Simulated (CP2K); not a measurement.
# singlet CH4F2NSi+ at 4 levels

Aim: a comparison of 4 runs (B3LYP/6-31G*, PBE0/TZV2P-MOLOPT-PBE0-GTH, AM1, PM3) of singlet CH4F2NSi+. 

Program for the calculation: CP2K 2026.2.

6 further runs of the same task are left out: 2 that didn't finish, 4 set aside as unsound or not needed.

## Step 1: The structure to begin with

The species is CH4F2NSi+ (9 atoms), meant as a singlet with charge +1. As SMILES of the parent species, `[CH2][Si](N)(F)F`. The shape is that of a PBE0-D4/def2-TZVP optimisation. This is one conformer, not always the lowest. That shape belongs to the parent species and isn't relaxed for this state.

Bond lengths: C1–Si2 1.823 Å, Si2–N3 1.688 Å, Si2–F4 1.594 Å, Si2–F5 1.591 Å, C1–H6 1.085 Å, C1–H7 1.085 Å, N3–H8 1.006 Å, N3–H9 1.007 Å. Some angles: C1–Si2–N3 112.1°, C1–Si2–F4 106.9°, C1–Si2–F5 113.0°, N3–Si2–F4 114.7°, N3–Si2–F5 105.8°, F4–Si2–F5 104.2°, Si2–C1–H6 122.3°, Si2–C1–H7 122.4°, Si2–N3–H8 121.8°, Si2–N3–H9 121.2°.

## Step 2: A single-point energy at B3LYP/6-31G(d) (spherical functions) (run 1)

job.inp

```
&global
  project_name job
  run_type ENERGY
  print_level MEDIUM
&end global
&force_eval
  method QS
  &dft
    basis_set_file_name ./6_31gs.basis
    potential_file_name POTENTIAL
    charge 1
    multiplicity 1
    # Quickstep
    &qs
      method GAPW
      eps_default 1.0E-10
    &end qs
    # real-space grids
    &mgrid
      cutoff 280
      rel_cutoff 50
      ngrids 4
    &end mgrid
    &poisson
      periodic NONE
      poisson_solver MULTIPOLE
    &end poisson
    # SCF settings
    &scf
      scf_guess ATOMIC
      eps_scf 1.0E-07
      max_scf 150
      added_mos 10
      &diagonalization
        algorithm STANDARD
      &end diagonalization
      &mixing
        method DIRECT_P_MIXING
        alpha 0.4
      &end mixing
    &end scf
    &xc
      &xc_functional
        &hyb_gga_xc_b3lyp
        &end hyb_gga_xc_b3lyp
      &end xc_functional
      # exact exchange
      &hf
        fraction 0.2
        &screening
          eps_schwarz 1.0E-10
          screen_on_initial_p F
        &end screening
        &interaction_potential
          potential_type COULOMB
        &end interaction_potential
        &memory
          max_memory 1050
        &end memory
      &end hf
    &end xc
    &print
      &moments
        periodic F
        reference COM
        max_moment 1
      &end moments
      &mo ON
        energies T
        occupation_numbers T
        ndigits 6
        &each
          qs_scf 0
        &end each
        add_last NUMERIC
      &end mo
      &lowdin ON
      &end lowdin
      &hirshfeld OFF
      &end hirshfeld
    &end print
  &end dft
  &subsys
    &cell
      abc [angstrom] 10.2 10.2 10.3
      periodic NONE
    &end cell
    &coord
      C     -0.763100     1.160900    -0.667300
      Si     0.513100    -0.062600    -0.222300
      N      0.040900    -1.027100     1.079700
      F      0.867500    -0.865400    -1.552600
      F      1.891100     0.605000     0.209000
      H     -1.341000     1.694200     0.079700
      H     -0.975600     1.430100    -1.696400
      H     -0.863600    -1.465700     1.112900
      H      0.719500    -1.515700     1.640200
    &end coord
    &topology
      &center_coordinates
      &end center_coordinates
    &end topology
    &kind C
      basis_set 6-31Gs
      potential ALL
      lebedev_grid 194
      radial_grid 100
    &end kind
    &kind Si
      basis_set 6-31Gs
      potential ALL
      lebedev_grid 194
      radial_grid 100
    &end kind
    &kind N
      basis_set 6-31Gs
      potential ALL
      lebedev_grid 194
      radial_grid 100
    &end kind
    &kind F
      basis_set 6-31Gs
      potential ALL
      lebedev_grid 194
      radial_grid 100
    &end kind
    &kind H
      basis_set 6-31Gs
      potential ALL
      lebedev_grid 194
      radial_grid 100
    &end kind
  &end subsys
&end force_eval
```

On the command line:

```
$ OMP_NUM_THREADS=1 cp2k.psmp -i job.inp > job.out 2>&1
```

Standard output:

```text
CP2K| version string:                                       CP2K version 2026.2
[...]
 GLOBAL| Method name                                                        CP2K
[...]
 GLOBAL| Run type                                                         ENERGY
[...]
 DFT| Spin restricted Kohn-Sham (RKS) calculation                            RKS
 DFT| Multiplicity                                                             1
[...]
 DFT| Charge                                                                   1
[...]
 FUNCTIONAL| HYB_GGA_XC_B3LYP:
[...]
 QS| Method:                                                                GAPW
[...]
 QS| Density cutoff [a.u.]:                                                140.0
[...]
 QS| Relative density cutoff [a.u.]:                                        25.0
[...]
                             - Atoms:                                          9
[...]
                             - Spherical basis functions:                     82
[...]
 Number of electrons:                                                         48
[...]
     1 P_Mix/Diag. 0.40E+00    6.6     0.51900257      -578.0082234533 -5.78E+02
[...]
    31 DIIS/Diag.  0.12E-06    1.6     0.00000003      -584.1765118910  9.09E-13
  *** SCF run converged in    31 steps ***
[...]
  Overlap energy of the core charge distribution:               0.00000262199723
  Self energy of the core charge distribution:               -417.34140581203724
  Core Hamiltonian energy:                                   -183.82781577955302
  Hartree energy:                                             104.32533808981435
  Exchange-correlation energy:                                -15.07617009008115
  Hartree-Fock Exchange energy:                               -10.70764373820486
[...]
                     Mulliken Population Analysis
 #  Atom  Element  Kind  Atomic population                           Net charge
       1     C        1          6.204862                             -0.204862
       2     Si       2         12.831659                              1.168341
       3     N        3          7.787489                             -0.787489
       4     F        4          9.325601                             -0.325601
       5     F        4          9.316932                             -0.316932
       6     H        5          0.678280                              0.321720
       7     H        5          0.669252                              0.330748
       8     H        5          0.607337                              0.392663
       9     H        5          0.578590                              0.421410
 # Total charge                             48.000000                  1.000000
[...]
  Dipole moment [Debye]
    X= -0.6622360E+01 Y=  0.2376071E+01 Z=  0.9931423E+00  Total=      7.1054701
 ENERGY| Total FORCE_EVAL ( QS ) energy [hartree]           -584.176511891022415
[...]
```

Wall time 56 s (1 thread of Arm Neoverse V1, shared host); peak memory 0.64 GiB.

## Step 3: The energy at PBE0/TZV2P-MOLOPT-PBE0-GTH (core potential) (run 2)

molecule.xyz

```xyz
9

C     -0.763100     1.160900    -0.667300
Si     0.513100    -0.062600    -0.222300
N      0.040900    -1.027100     1.079700
F      0.867500    -0.865400    -1.552600
F      1.891100     0.605000     0.209000
H     -1.341000     1.694200     0.079700
H     -0.975600     1.430100    -1.696400
H     -0.863600    -1.465700     1.112900
H      0.719500    -1.515700     1.640200
```

gas.inp

```
&global
  project_name gas
  run_type ENERGY
  print_level MEDIUM
&end

&force_eval
  method QUICKSTEP
  &dft
    basis_set_file_name BASIS_MOLOPT_UZH
    basis_set_file_name BASIS_ADMM_UZH
    potential_file_name POTENTIAL_UZH
    charge 1
    # Quickstep
    &qs
      method GPW
      eps_default 1.0E-10
    &end
    # real-space grids
    &mgrid
      cutoff 400
      rel_cutoff 50
      ngrids 4
    &end
    # no periodic images
    &poisson
      periodic NONE
      poisson_solver MULTIPOLE
    &end
    # SCF settings
    &scf
      scf_guess ATOMIC
      eps_scf 1.0E-06
      max_scf 150
      added_mos 10
      &diagonalization
        algorithm STANDARD
      &end
      &mixing
        method DIRECT_P_MIXING
        alpha 0.4
      &end
    &end
    # exchange and correlation
    &xc
      &xc_functional
        &pbe
          scale_x 0.75
          scale_c 1.0
        &end
      &end
      &hf
        fraction 0.25
        &screening
          eps_schwarz 1.0E-09
        &end
        &memory
          max_memory 1050
        &end
      &end
    &end
    &auxiliary_density_matrix_method
      admm_type ADMMS
      exch_correction_func PBEX
    &end
    &print
      &moments
        periodic F
        reference COM
        max_moment 1
      &end
      &mo ON
        energies T
        occupation_numbers T
        ndigits 6
        &each
          qs_scf 0
        &end
        add_last NUMERIC
      &end
      &hirshfeld OFF
      &end
    &end
  &end
  &subsys
    # box in angstrom
    &cell
      abc 10.2 10.2 10.3
      periodic NONE
    &end
    &topology
      coord_file_name molecule.xyz
      coord_file_format XYZ
      &center_coordinates
      &end
    &end
    &kind C
      basis_set ORB TZV2P-MOLOPT-PBE0-GTH-q4
      basis_set AUX_FIT admm-tzp-q4
      potential GTH-PBE0-q4
    &end
    &kind Si
      basis_set ORB TZV2P-MOLOPT-PBE0-GTH-q4
      basis_set AUX_FIT admm-tzp-q4
      potential GTH-PBE0-q4
    &end
    &kind N
      basis_set ORB TZV2P-MOLOPT-PBE0-GTH-q5
      basis_set AUX_FIT admm-tzp-q5
      potential GTH-PBE0-q5
    &end
    &kind F
      basis_set ORB TZV2P-MOLOPT-PBE0-GTH-q7
      basis_set AUX_FIT admm-tzp-q7
      potential GTH-PBE0-q7
    &end
    &kind H
      basis_set ORB TZV2P-MOLOPT-PBE0-GTH-q1
      basis_set AUX_FIT admm-tzp-q1
      potential GTH-PBE0-q1
    &end
  &end
&end
```

On the command line:

```
$ OMP_NUM_THREADS=1 cp2k.psmp gas.inp > gas.out
```

Standard output (excerpt; [...] marks lines left out):

```text
CP2K| version string:                                       CP2K version 2026.2
[...]
 GLOBAL| Method name                                                        CP2K
[...]
 GLOBAL| Run type                                                         ENERGY
[...]
 DFT| Spin restricted Kohn-Sham (RKS) calculation                            RKS
 DFT| Multiplicity                                                             1
[...]
 DFT| Charge                                                                   1
[...]
 FUNCTIONAL| PBE:
 QS| Method:                                                                 GPW
[...]
 QS| Density cutoff [a.u.]:                                                200.0
[...]
 QS| Relative density cutoff [a.u.]:                                        25.0
[...]
                             - Atoms:                                          9
[...]
                             - Spherical basis functions:                    201
[...]
 Number of electrons:                                                         30
[...]
     1 P_Mix/Diag. 0.40E+00    5.6     1.60918887       -67.0434164160 -6.70E+01
[...]
    21 DIIS/Diag.  0.58E-06    2.8     0.00000027       -70.0811318918 -3.74E-12
  *** SCF run converged in    21 steps ***
[...]
  Overlap energy of the core charge distribution:               0.00000108686734
  Self energy of the core charge distribution:               -185.03459681805080
  Core Hamiltonian energy:                                     51.82441966778422
  Hartree energy:                                              79.10275753104671
  Exchange-correlation energy:                                -12.26937939716211
  Hartree-Fock Exchange energy:                                -3.70433396229380
  Total energy:                                               -70.08113189180845
[...]
                     Mulliken Population Analysis
 #  Atom  Element  Kind  Atomic population                           Net charge
       1     C        1          3.877551                              0.122449
       2     Si       2          2.967073                              1.032927
       3     N        3          5.253042                             -0.253042
[...]
  Dipole moment [Debye]
    X= -0.6829632E+01 Y=  0.2881798E+01 Z=  0.7108554E+00  Total=      7.4467408
 ENERGY| Total FORCE_EVAL ( QS ) energy [hartree]            -70.081131891808454
[...]
```

Wall time 64 s (1 thread of Arm Neoverse V1, shared host); peak memory 0.99 GiB.

Run 3 isn't shown in full; the table further down has it.

## Step 4: A single-point energy at PM3 (run 4)

molecule.xyz is that of step 3.

molecule.inp

```
&GLOBAL
  PROJECT molecule
  RUN_TYPE ENERGY
  PRINT_LEVEL MEDIUM
&END GLOBAL

&FORCE_EVAL
  METHOD QUICKSTEP
  &DFT
    CHARGE 1
    MULTIPLICITY 1
    &QS
      METHOD PM3
      EPS_DEFAULT 1.0E-10
      &SE
        &COULOMB
          CUTOFF [angstrom] 50
          RC_RANGE [angstrom] 0
        &END COULOMB
        &EXCHANGE
          CUTOFF [angstrom] 50
          RC_RANGE [angstrom] 0
        &END EXCHANGE
      &END SE
    &END QS
    &POISSON
      PERIODIC NONE
      POISSON_SOLVER ANALYTIC
    &END POISSON
    &SCF
      SCF_GUESS ATOMIC
      EPS_SCF 1.0E-06
      MAX_SCF 50
      &OT ON
        MINIMIZER DIIS
        PRECONDITIONER FULL_SINGLE_INVERSE
      &END OT
      &OUTER_SCF
        EPS_SCF 1.0E-06
        MAX_SCF 8
      &END OUTER_SCF
    &END SCF
    &PRINT
      &MOMENTS
        PERIODIC F
        REFERENCE COM
        MAX_MOMENT 1
      &END MOMENTS
      &MO_CUBES
        NLUMO 3
        NHOMO -1
        WRITE_CUBE F
      &END MO_CUBES
      &HIRSHFELD OFF
      &END HIRSHFELD
    &END PRINT
  &END DFT
  &SUBSYS
    &CELL
      ABC [angstrom] 13.2 13.2 13.3
      PERIODIC NONE
    &END CELL
    &TOPOLOGY
      COORD_FILE_NAME molecule.xyz
      COORD_FILE_FORMAT XYZ
      &CENTER_COORDINATES
      &END CENTER_COORDINATES
    &END TOPOLOGY
  &END SUBSYS
&END FORCE_EVAL
```

On the command line:

```
$ OMP_NUM_THREADS=1 cp2k.psmp molecule.inp > molecule.out
```

Standard output:

```text
CP2K| version string:                                       CP2K version 2026.2
[...]
 GLOBAL| Method name                                                        CP2K
[...]
 GLOBAL| Run type                                                         ENERGY
[...]
                             - Atoms:                                          9
[...]
                             - Spherical basis functions:                     24
[...]
 Number of electrons:                                                         30
[...]
     1 OT DIIS     0.80E-01    0.0     0.23175510       -42.8352536290 -4.28E+01
[...]
    12 OT DIIS     0.80E-01    0.0     0.00000080       -47.4071984219 -2.87E-10
  *** SCF run converged in    12 steps ***
  Core-core repulsion energy [eV]:                           2044.74886159544508
  Core Hamiltonian energy [eV]:                             -2165.15890710536860
  Two-electron integral energy [eV]:                        -2339.21085662662517
  Electronic energy [eV]:                                   -3334.76433541868118
  Total energy [eV]:                                        -1290.01547382323633
  Atomic reference energy [eV]:                              1291.64611921191363
  Heat of formation [kcal/mol]:                                37.60357896178591
[...]
 SE_DIPOLE| Moment [Debye]          6.47146516      -3.17152413      -0.18129991
 SE_DIPOLE| Derivative [a.u.]       0.00000000       0.00000000       0.00000000
 *** WARNING in qs_scf_post_se.F:140 :: Printing of MO cube files not ***
 *** implemented for Semi-Empirical method.                           ***
 ENERGY| Total FORCE_EVAL ( QS ) energy [hartree]            -47.407198421936215
[...]
```

Wall time 0.71 s (1 thread of Arm Neoverse V1, shared host).

## Step 5: The series

```tsv
run	level	core potential	scheme	energy (Eh)	wall time
1	B3LYP/6-31G* (spherical functions)	none	GAPW	-584.176512	56 s
2	PBE0/TZV2P-MOLOPT-PBE0-GTH (core potential)	GTH-PBE0	GPW	-70.081132	64 s
3	AM1	–	–	-52.862723	0.71 s
4	PM3	–	–	-47.407198	0.71 s
```

## Step 6: Results

| quantity | value |
| --- | --- |
| run 4: total energy | -47.40720 Eh |
| run 4: heat of formation | 37.6 kcal/mol |

In words: Totals of different functionals can't be ranked against each other. Some runs of one species differ in core potentials or relativity; totals across that change don't compare. Force-field and semi-empirical energies have zeros of their own, so their totals don't compare. All runs together took 2 min, the longest 64 s.
